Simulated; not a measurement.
# CaNbS3: one candidate of a structure search, part 2 of 2

The task: take a trial cell of CaNbS3 to zero force and stress.

DFT PBE, scalar-relativistic, plane waves, PAW.

### 4 Full relaxation

The end of the coarse run is made exact in the group found at a tolerance of 0.06 Å and reduced to its primitive cell.

The input, input.yaml:

```yaml
crystal:
  lattice:
    - [5.0193504079, 0.0, 0.0]
    - [0.0, 5.0193504079, 0.0]
    - [0.0, 0.0, 5.0193504079]
  atoms:
    - { symbol: Ca, position: [0.0, 0.0, 0.0] }
    - { symbol: Nb, position: [0.5, 0.5, 0.5], spin: 2.73 }
    - { symbol: S, position: [0.5, 0.0, 0.0], spin: -0.39 }
    - { symbol: S, position: [0.0, 0.5, 0.0], spin: -0.39 }
    - { symbol: S, position: [0.0, 0.0, 0.5], spin: -0.39 }
basis:
  ecutwfc: 420
kpoints:
  mp_grid: { grid: [8, 8, 8] }
hamiltonian:
  xc: pbe
scf:
  occupations: { method: gaussian, width: 0.1 }
output:
  forces: true
  stress: true
  eigenvalues: true
  populations: true
  write_density: true
  write_potential: true
  elf: true
  volumetric_format: npy
magnetization:
  spin_polarized: true
relax:
  adjacent_minimum: "off"
  f_tol: 0.01
  max_steps: 80
  cell: { stress_tol: 0.05 }
```

Run with:

```bash
$ dft run input.yaml --threads 1 --pin off --max-ram 2048MiB --backend cpu --events-out ev --progress --plain --runs-dir out
```

Standard output:

```text
Warning: RAYON_NUM_THREADS=1 ignored (pool sized by the plan → 1); use --threads N
Engine: dft, aarch64-unknown-linux-gnu
Pseudopotentials: kind: paw
Pseudopotential: Ca, paw, valence charge 10, recommended cutoff 420 eV (normal), Ca.paw
Pseudopotential: Nb, paw, valence charge 13, recommended cutoff 420 eV (normal), Nb.paw
Pseudopotential: S, paw, valence charge 6, recommended cutoff 420 eV (normal), S.paw
Functional definition: PBE
  parameter kappa = 0.804
  parameter beta = 0.06672455060314922
  exchange = pbe_x(kappa = kappa, mu = beta*pi^2/3)
  correlation = pbe_c(beta = beta)
Crystal: 5 atoms, lattice volume = 126.457 Å³
Basis set: ecut = 420 eV, 2517 PW (Γ), exchange–correlation on 72×72×72 points (8 copies of the dense FFT grid, shifted against one another)
Bands: 28, of which v1, the nominal top of the filled ones, is band 21 counted from 1 (20 counted from 0)
Symmetry: 48 space group operations
Space group: Pm-3m (ITA 221), of the structure as read, at distance tolerance 5.0e-5 Å
Magnetic group: BNS 221.92 (UNI 1594), of the structure as read, at distance tolerance 5.0e-5 Å
k-points: 35 of 512
Non-local potential: Ca, projectors of the file, l = 0: 3, l = 1: 2, l = 2: 2
Non-local potential: Nb, projectors of the file, l = 0: 3, l = 1: 2, l = 2: 2, l = 3: 1
Non-local potential: S, projectors of the file, l = 0: 2, l = 1: 2, l = 2: 2
PAW form: soft (Blöchl's): semilocal exchange-correlation on the pseudo side does not see the compensation charge
PAW one-centre angular grid: Ca, 110 points (default); XC on 64 Gauss nodes
PAW one-centre angular grid: Nb, 590 points (default); XC on 64 Gauss nodes
PAW one-centre angular grid: S, 110 points (default); XC on 64 Gauss nodes
Initial density: superposition of atomic densities (chi_scale 0.1, normalization cell, long waves kept (reshape's long-wave potential 0.00 eV rms))
Starting moments: Σ|m| = 3.9 μB on 4 of 5 sites
Initial wavefunctions: pseudopotential atomic-orbital guess
Functional: x = pbe(κ = 0.804, μ = 0.2195149727645171), c = pbe(β = 0.06672455060314922)
SCF iter   1: F=—  HF=-9074.915513 eV  |F-HF|=—  |Δ(HF+E_count)|=         —  Δρ=3.45e-2 (↑3.45e-2 ↓2.75e-2)  dr2=1.49e1  dr2_m=4.41e-2  M=1.450 μB ∫|m|=3.150 μB  β_m=0.30  ethr=3.10e-3  ⟨swp⟩=9.3  Hψ=11506  notcnv=0
Mixer restart at iter 1: flushing history
preconditioner: auto → Kerker (q_TF=auto, 2.261 Å⁻¹)  [metal: Δε(μ)=0.015 eV  Ē_g=6.260 eV  σ=0.100 eV  W_gap=0.09  n_scr=26 (ndim 8)  ℏωp=16.5 eV  f_vac=0.000  D(μ)=6.53/eV (n_scr^D=56)]
spin=Collinear: Kerker preconditioning applied to the charge; magnetization (m = ρ↑ − ρ↓) channel mixes plain (no charge-response kernel on spin).
SCF iter   2: F=—  HF=-9074.059077 eV  |F-HF|=—  |Δ(HF+E_count)|=   8.56e-1  Δρ=2.38e-2 (↑2.38e-2 ↓1.80e-2)  dr2=7.84e0  dr2_m=2.47e-2  M=1.362 μB ∫|m|=3.141 μB  β_m=0.59  ethr=3.10e-3  ⟨swp⟩=2.6  Hψ=4087  notcnv=0  defer=115
SCF iter   3: F=—  HF=-9073.292245 eV  |F-HF|=—  |Δ(HF+E_count)|=   7.67e-1  Δρ=8.59e-3 (↑8.59e-3 ↓7.68e-3)  dr2=1.53e0  dr2_m=5.48e-3  M=1.182 μB ∫|m|=3.205 μB  β_m=0.73  ethr=3.10e-3  ⟨swp⟩=3.3  Hψ=4948  notcnv=0  defer=128
SCF iter   4: F=—  HF=-9072.438499 eV  |F-HF|=—  |Δ(HF+E_count)|=   8.54e-1  Δρ=1.21e-2 (↑1.21e-2 ↓4.11e-3)  dr2=6.44e-1  dr2_m=2.66e-2  M=1.255 μB ∫|m|=3.624 μB  β_m=0.86  ethr=3.10e-3  ⟨swp⟩=2.9  Hψ=3617  notcnv=0  defer=133
SCF iter   5: F=—  HF=-9073.007132 eV  |F-HF|=—  |Δ(HF+E_count)|=   5.69e-1  Δρ=5.97e-3 (↑5.97e-3 ↓1.86e-3)  dr2=1.32e-1  dr2_m=9.38e-3  M=1.339 μB ∫|m|=3.805 μB  β_m=0.93  ethr=1.57e-3  ⟨swp⟩=3.0  Hψ=3318  notcnv=0  defer=130
SCF iter   6: F=—  HF=-9073.087731 eV  |F-HF|=—  |Δ(HF+E_count)|=         —  Δρ=3.52e-3 (↑3.52e-3 ↓2.58e-3)  dr2=1.31e-2  dr2_m=9.55e-3  M=1.210 μB ∫|m|=4.268 μB  β_m=0.93  ethr=3.22e-4  ⟨swp⟩=2.2  Hψ=3098  notcnv=0  defer=129
Mixer restart at iter 6: flushing history
SCF iter   7: F=—  HF=-9073.087389 eV  |F-HF|=—  |Δ(HF+E_count)|=   3.42e-4  Δρ=1.46e-3 (↑1.46e-3 ↓1.04e-3)  dr2=3.91e-3  dr2_m=1.39e-3  M=1.175 μB ∫|m|=4.399 μB  β_m=0.97  ethr=3.19e-5  ⟨swp⟩=2.1  Hψ=3381  notcnv=0  defer=130
SCF iter   8: F=—  HF=-9073.086341 eV  |F-HF|=—  |Δ(HF+E_count)|=   1.05e-3  Δρ=5.16e-4 (↑5.16e-4 ↓2.87e-4)  dr2=8.76e-4  dr2_m=8.86e-5  M=1.154 μB ∫|m|=4.429 μB  β_m=0.92  ethr=9.53e-6  ⟨swp⟩=2.1  Hψ=3104  notcnv=0  defer=130
SCF iter   9: F=—  HF=-9073.087032 eV  |F-HF|=—  |Δ(HF+E_count)|=   6.92e-4  Δρ=3.12e-4 (↑3.12e-4 ↓1.24e-4)  dr2=6.24e-4  dr2_m=2.16e-5  M=1.151 μB ∫|m|=4.425 μB  β_m=0.96  ethr=2.14e-6  ⟨swp⟩=2.4  Hψ=3280  notcnv=0  defer=130
SCF iter  10: F=—  HF=-9073.087058 eV  |F-HF|=—  |Δ(HF+E_count)|=   2.57e-5  Δρ=7.79e-5 (↑7.79e-5 ↓6.58e-5)  dr2=4.38e-5  dr2_m=2.12e-6  M=1.152 μB ∫|m|=4.432 μB  β_m=0.97  ethr=1.52e-6  ⟨swp⟩=2.0  Hψ=2372  notcnv=0  defer=130
SCF iter  11: F=—  HF=-9073.087169 eV  |F-HF|=—  |Δ(HF+E_count)|=   1.11e-4  Δρ=2.55e-5 (↑2.48e-5 ↓2.55e-5)  dr2=4.91e-6  dr2_m=1.69e-7  M=1.152 μB ∫|m|=4.438 μB  β_m=0.99  ethr=1.07e-7  ⟨swp⟩=2.2  Hψ=3101  notcnv=0  defer=130
SCF iter  12: F=—  HF=-9073.087172 eV  |F-HF|=—  |Δ(HF+E_count)|=   2.14e-6  Δρ=8.59e-6 (↑8.59e-6 ↓4.16e-6)  dr2=2.83e-7  dr2_m=1.78e-8  M=1.152 μB ∫|m|=4.437 μB  β_m=0.99  ethr=1.20e-8  ⟨swp⟩=2.1  Hψ=2752  notcnv=0  defer=130
SCF iter  13: F=—  HF=-9073.087172 eV  |F-HF|=—  |Δ(HF+E_count)|=   1.24e-7  Δρ=2.63e-6 (↑2.63e-6 ↓1.12e-6)  dr2=2.58e-8  dr2_m=2.28e-9  M=1.152 μB ∫|m|=4.437 μB  β_m=1.00  ethr=6.91e-10  ⟨swp⟩=2.0  Hψ=2567  notcnv=0  defer=130
SCF iter  14: F=-9073.087172 eV  HF=-9073.087172 eV  |F-HF|=4.33e-8  |Δ(HF+E_count)|=   1.03e-8  Δρ=3.25e-6 (↑3.25e-6 ↓5.21e-7)  dr2=5.01e-8  dr2_m=2.68e-9  M=1.152 μB ∫|m|=4.437 μB  ethr=6.30e-11  ⟨swp⟩=11.6  Hψ=13453  notcnv=0
SCF 1 converged in 14 iterations: F = -9073.087172 eV  dr2 = 5.01e-8
relax step   1: F+E_penalty+E_count = -9073.08717160 eV  Δ(F+E_penalty+E_count) = +0.000e0 eV  max|allowed force component| = 5.771e-29 eV/Å  Δτ_max = 0.0000 Å  P = +0.421 GPa  Ω = 126.457 Å³  (14 SCF iters, dr2 threshold 1.00e-7 eV, accepted)
[... 17 lines left out ...]
relax step   2: F+E_penalty+E_count = -9073.08871893 eV  Δ(F+E_penalty+E_count) = -1.547e-3 eV  max|allowed force component| = 4.076e-30 eV/Å  Δτ_max = 0.0000 Å  P = +0.105 GPa  Ω = 127.430 Å³  energy of the carried Pulay correction = -4.324e-5 eV  (8 SCF iters, dr2 threshold 4.43e-7 eV, accepted)
[... 13 lines left out ...]
relax step   3: F+E_penalty+E_count = -9073.08881366 eV  Δ(F+E_penalty+E_count) = -9.473e-5 eV  max|allowed force component| = 2.167e-29 eV/Å  Δτ_max = 0.0000 Å  P = +0.002 GPa  Ω = 127.757 Å³  energy of the carried Pulay correction = -5.773e-5 eV  (8 SCF iters, dr2 threshold 2.76e-8 eV, accepted)
[... 13 lines left out ...]
relax step   4: F+E_penalty+E_count = -9073.08887199 eV  Δ(F+E_penalty+E_count) = -5.834e-5 eV  max|allowed force component| = 5.450e-30 eV/Å  Δτ_max = 0.0000 Å  P = +0.002 GPa  Ω = 127.757 Å³  stress off target by 1.91e-3 GPa  SCF on the basis re-selected at this cell (its energy is not comparable with the rows above)  (8 SCF iters)
basis re-selected at this cell: Δ(F+E_penalty+E_count) = -5.834e-5 eV, ΔP = +0.000 GPa vs the last step (what re-selecting the basis moved, of the pressure what is left beyond the Pulay correction that the steps carried, after the strain that the cell walked since its last selection, with what the two solves' SCF thresholds leave and, on support functions, any second-order correction that the steps lacked; it is no measure of the basis error at this ecutwfc). This SCF's stress stands 1.91e-3 GPa from its target on what of the cell is left free (relax.cell.stress_tol is 5.00e-2 GPa) and its largest allowed force component is 5.45e-30 eV/Å (relax.f_tol is 1.00e-2 eV/Å): within both
SCF converged after 8 iterations
Magnetization: 1.1399 μB (21.0700 up, 19.9300 down)
Absolute magnetization: 4.4890 μB (∫|ρ↑−ρ↓|, with the PAW one-centre terms)
Spin contamination: 1.1582 ħ² per cell (⟨S²⟩ above its minimum at these occupations)
Per-site moments (μB) at R_I (Å): [(-0.0030914619829364456, 1.0387775713389744), (2.4916930854295964, 1.4690533296765629), (-0.41482397748417116, 1.0387775713389744), (-0.41482397748417066, 1.0387775713389744), (-0.4148239774841712, 1.0387775713389744)]
Free energy (F): -9073.088872 eV
Harris-Foulkes:  -9073.088872 eV  (|F-HF|=0.00e0)
Internal energy: -9073.067053 eV  (E = F + TS)
E sigma→0 (E₀):  -9073.077962 eV
Entropy (-TS):   -0.021819 eV (-4.364 meV/atom)
Fermi energy:    5.480534 eV
--- Per-component energies (eV) ---
  E_band       = -359.753850
  E_kinetic    = 984.402566
  E_local      = -2315.858596  (includes V_loc(G=0)·N_el)
  E_nonlocal   = 275.059351
  E_hartree    = 761.085275
  E_xc         = -597.657669
  E_vxc        = -637.708701  (∫ρ·V_xc dr)
  E_paw        = -5733.965506  (= ΣΔE_a)
  E_vpaw       = -187.819020  (= ΣTr[D̂ρ^β])
  E_aug_tail   = 0.000006  (compensation charges beyond the density's cutoff)
  E_ewald      = -2446.132480
  E_smearing   = -0.021819  (= −TS)
  E_closure    = -0.000000  (closes the sum)
  Σ components = -9073.088872   (vs F -9073.088872, Δ=0.00e0)
--- Forces (eV/Å), atoms counted from 1 ---
  atom   1  Ca    -0.00000000    -0.00000000    -0.00000000
  atom   2  Nb     0.00000000     0.00000000     0.00000000
  atom   3  S     -0.00000000     0.00000000     0.00000000
  atom   4  S     -0.00000000    -0.00000000    -0.00000000
  atom   5  S     -0.00000000     0.00000000    -0.00000000
  max |Σ_I F_I| component: 4.31e-30 eV/Å
--- Stress (GPa, compression-positive) ---
        0.001913       0.000000       0.000000
       -0.000000       0.001913       0.000000
        0.000000       0.000000       0.001913
  P = ⅓ Tr σ = 0.0019 GPa (0.019 kbar)
--- Band table (eV; the first three rows and the last of 70) ---
  k-point 0 ↑: bands = ["-50.9257", "-32.1171", "-27.0075", "-27.0075", "-27.0075", "-13.3917", "-13.3917", "-13.3917", "-6.1628", "-5.1110", "-5.1110", "3.3444", "3.3444", "3.3444", "4.8414", "4.8414", "5.1080", "5.1080", "5.1080", "5.1732", "5.1732", "5.1732", "5.9745", "5.9899", "5.9899", "5.9899", "10.1864", "10.1864"]
[... 3 lines left out ...]
--- Relaxed structure (3 steps of the walk, 3 accepted, 1 SCFs on fresh bases) ---
  F+E_penalty+E_count = -9073.08887199 eV   max|allowed force component| = 5.450e-30 eV/Å   (the final SCF, on the basis selected at the relaxed cell)
  cell:  # Å, volume = 127.7573 Å³
    - [5.036497315582906, -2.2368873833247586e-34, -1.2839532962581572e-34]
    - [-2.2368873833247586e-34, 5.036497315582906, 0.0]
    - [-6.419766481290786e-35, 0.0, 5.036497315582906]
  atoms:
    - { symbol: Ca, position: [-4.516480927770177e-36, 3.4972750554177714e-37, 2.498053610598002e-37] }
    - { symbol: Nb, position: [0.5, 0.5, 0.5] }
    - { symbol: S, position: [0.5, -1.998442888409039e-37, 2.9976643325070755e-37] }
    - { symbol: S, position: [-3.317415194673873e-36, 0.5, 2.498053610423515e-37] }
    - { symbol: S, position: [-2.3181937504771886e-36, -1.998442888591709e-37, 0.5] }
--- Löwdin populations: 5 sites ---
  site symbol       q [e]    m [muB]
     0     Ca      8.4319     0.0063
     1     Nb     12.1571     2.8904
     2      S      6.6640    -0.5990
     3      S      6.6640    -0.5990
     4      S      6.6640    -0.5990
  spilling = 0.010220 (of n_electrons = 41.000000)
```

It took 66 s on 1 thread of Arm Neoverse V2, shared host; peak memory 0.52 GiB.

Relaxation path:

| step | energy from step 1 (eV/cell) | largest force component (eV/Å) | pressure (GPa) | volume (Å³) |
| --- | --- | --- | --- | --- |
| 1 | 0.0000 | 0.0000 | 0.42 | 126.46 |
| 2 | -0.0015 | 0.0000 | 0.11 | 127.43 |
| 3 | -0.0016 | 0.0000 | 0.00 | 127.76 |
| 4 | -0.0017 | 0.0000 | 0.00 | 127.76 |

Step 1 is the start. Step 4 repeats the geometry before it on a plane-wave basis chosen anew for that cell, so its energy need not be comparable with the rows above.

|  | before | after | change |
| --- | --- | --- | --- |
| a (Å) | 5.019 | 5.036 | +0.3 % |
| b (Å) | 5.019 | 5.036 | +0.3 % |
| c (Å) | 5.019 | 5.036 | +0.3 % |
| volume (Å³/atom) | 25.29 | 25.55 | +1.0 % |
| shortest distance (Å) | 2.510 | 2.518 | +0.3 % |
| space group (0.01 Å) | Pm-3m | Pm-3m | same |

Forces and stress were held to the start's 48 operations: a distortion of lower symmetry was not tested.

Site by site:

```tsv
atom	moment in the atom's sphere (μB)	Löwdin electrons
Ca1	0.00	8.43
Nb2	2.49	12.16
S3	-0.41	6.66
S4	-0.41	6.66
S5	-0.41	6.66
```

The Löwdin counts miss 0.42 of the 41 electrons, which the atomic orbitals do not span, so they are no charges.

Density in a lattice plane of the grid's cell (edges 5.04 and 5.04 Å, at 0.000 of the third edge), which holds Ca and S.

Ten even steps from '0' (-0.02 e/Å³) to '9' (6.95 e/Å³):
```
875310001111011110001357
543100000111111100000134
211000000011111000000011
000000000000000000000000
000000000000000000000000
000000000000000000000000
111000000000000000000011
111100000000000000000111
011100000000000000000111
001110000000000000001110
011100000000000000000111
111100000000000000000111
111000000000000000000011
000000000000000000000000
000000000000000000000000
000000000000000000000000
211000000011111000000011
543100000111111100000134
875310001111011110001357
996310001110001110001369
```
Columns run along the first of these edges and rows up along the second, over one cell in 24 and 20 even steps from the bottom left corner. Atoms in the plane (fractional): Ca at (1.00, 0.00), S at (0.50, 0.00), S at (1.00, 0.50).

ELF in the same plane.

Ten even steps from ' ' (0.02) to '@' (0.90):
```
%%@@@@%%++::--%%@@@@##::  ::##@@@@%%--::++%%@@@@
@@@@@@##--..--##@@@@@@##**##@@@@@@##--..--##@@@@
%%##**--    ::**%%@@@@@@%%@@@@@@%%**::    --**##
::::..      ..--**##%%%%%%%%%%##**--..      ..::
------::....  ..--==****##****==--..  ....::----
@@%%%%##**--..  ....::--==--::....  ..--**##%%%%
@@@@@@@@%%**--..      ......      ..--**%%@@@@@@
%%%%@@@@@@##++--..              ..--++##@@@@@@%%
..--**%%@@%%**==..              ..==**%%@@%%**--
    ==%%@@%%##==::              ::==##%%@@%%==  
..--**%%@@%%**==..              ..==**%%@@%%**--
%%%%@@@@@@##++--..              ..--++##@@@@@@%%
@@@@@@@@%%**--..      ......      ..--**%%@@@@@@
@@%%%%##**--..  ....::--==--::....  ..--**##%%%%
------::....  ..--==****##****==--..  ....::----
::::..      ..--**##%%%%%%%%%%##**--..      ..::
%%##**--    ::**%%@@@@@@%%@@@@@@%%**::    --**##
@@@@@@##--..--##@@@@@@##**##@@@@@@##--..--##@@@@
%%@@@@%%++::--%%@@@@##::  ::##@@@@%%--::++%%@@@@
%%%%@@@@**::--%%@@@@**      **@@@@%%--::**@@@@%%
```
Columns run along the first of these edges and rows up along the second, over one cell in 24 and 20 even steps from the bottom left corner. Atoms in the plane (fractional): Ca at (1.00, 0.00), S at (0.50, 0.00), S at (1.00, 0.50).

Both are smooth fields of the valence electrons: close to the nuclei they are not physical.

Spin density (up less down) in a lattice plane of the grid's cell (edges 5.04 and 5.04 Å, at 0.000 of the third edge), which holds Ca and S.

Ten even steps from ' ' (-0.14 e/Å³) to '@' (0.04 e/Å³):
```
########%%######**++==++++++==++**######%%######
################**==::..  ..::==**##############
%%%%############**++--..  ..--++**############%%
##################**++======++**################
####################**********##################
################################################
****++++****##########################****++++**
**++----==****######%%%%%%%%%%######****==----++
%%++::..::++**######%%%%%%%%%%######**++::..::++
@@**..  ..==**######%%%%%%%%%%######**==..  ..**
%%++::..::++**######%%%%%%%%%%######**++::..::++
**++----==****######%%%%%%%%%%######****==----++
****++++****##########################****++++**
################################################
####################**********##################
##################**++======++**################
%%%%############**++--..  ..--++**############%%
################**==::..  ..::==**##############
########%%######**++==++++++==++**######%%######
########%%######******%%@@%%******######%%######
```
Columns run along the first of these edges and rows up along the second, over one cell in 24 and 20 even steps from the bottom left corner. Atoms in the plane (fractional): Ca at (1.00, 0.00), S at (0.50, 0.00), S at (1.00, 0.50).

Maxima of ELF outside the ion cores: 0.90 in the shell around S, 0.8 Å from S.

### 5 What came out

The summary covers parts 1 to 2. Changes of volume or cell count from the first structure of part 1.

| quantity | value |
| --- | --- |
| symmetry at the end (tolerance 0.05 Å) | space group Pm-3m (No. 221) |
| conventional cell | a = 5.036 Å, b = 5.036 Å, c = 5.036 Å, α = 90.00°, β = 90.00°, γ = 90.00° |
| volume | 25.55 Å³/atom |
| energy over the elements | +0.45 eV/atom |
| gap on the mesh | none (metal) |
| total moment | 1.14 μB/cell |

The space group Pm-3m (No. 221) is kept, and the volume per atom grows by 27.4 % from the first guess. The formation energy is positive, so the separate elements lie lower. No finished test with a distortion of lower symmetry is shown, so the end may be a saddle point. Other magnetic orders were not searched.
